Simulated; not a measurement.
# NiSe: the cost of one run

Method: DFT PBE, scalar-relativistic, plane waves, PAW.

21 further runs of the same task are left out: 1 for a known fault of the program, 1 that didn't finish, 19 set aside as unsound or not needed.

## (1) The starting structure

The structure is hexagonal, space group P6_3/mmc (No. 194). The conventional cell has a = 3.702 Å, b = 3.702 Å, c = 5.216 Å, α = 90.00°, β = 90.00°, γ = 120.00°. Ni (site symmetry -3m) is surrounded by 6 Se at 2.50 Å and 2 Ni at 2.61 Å. Around Se (site symmetry -6m2) lie 6 Ni at 2.50 Å.

As a file:

```
CELL_PARAMETERS angstrom
3.70246 0.00000 0.00000
-1.85123 3.20643 0.00000
0.00000 0.00000 5.21647
ATOMIC_POSITIONS crystal
Ni 0.00000 0.00000 0.00000
Ni 0.00000 0.00000 0.50000
Se 0.33333 0.66667 0.25000
Se 0.66667 0.33333 0.75000
```

It is the result of an earlier relaxation at this level (volume 15.48 Å³/atom; gap on the mesh: none (metal)).

## (2) The scan

The energy is mapped over volume and a fixed ferromagnetic moment.

- volume per atom: 7 values from 13.62 to 17.34 Å³
- total spin moment of the cell, held fixed: 9 values from 0.00 to 2.00 μB

Nothing else is relaxed (shape and fractional coordinates fixed). Points are written as (first, second).

## (3) Grid point (14.86 Å³, 0.00 μB)

Contents of input.yaml:

```yaml
crystal:
  lattice:
    - [3.6524404633, 0.0, 0.0]
    - [-1.8262202317, 3.163106227, 0.0]
    - [0.0, 0.0, 5.1459972116]
  atoms:
    - { symbol: Ni, position: [0.0, 0.0, 0.0] }
    - { symbol: Ni, position: [0.0, 0.0, 0.5] }
    - { symbol: Se, position: [0.3333333333, 0.6666666667, 0.25] }
    - { symbol: Se, position: [0.6666666667, 0.3333333333, 0.75] }
basis:
  ecutwfc: 520.0
kpoints:
  mp_grid: { grid: [15, 15, 8] }
hamiltonian:
  xc: pbe
scf:
  occupations: { method: gaussian, width: 0.15 }
  lower_state_search: "off"
output:
  forces: true
  stress: true
  eigenvalues: true
```

The run is started by

```
dft run input.yaml --threads 4 --pin off --max-ram 8192MiB --backend cpu --events-out ev --progress --plain --runs-dir out
```

**Question.** How long does this run take on 4 threads of Arm Neoverse V1, shared host, and how much memory does it need?

About 5.2 s, with a peak of 0.62 GiB.
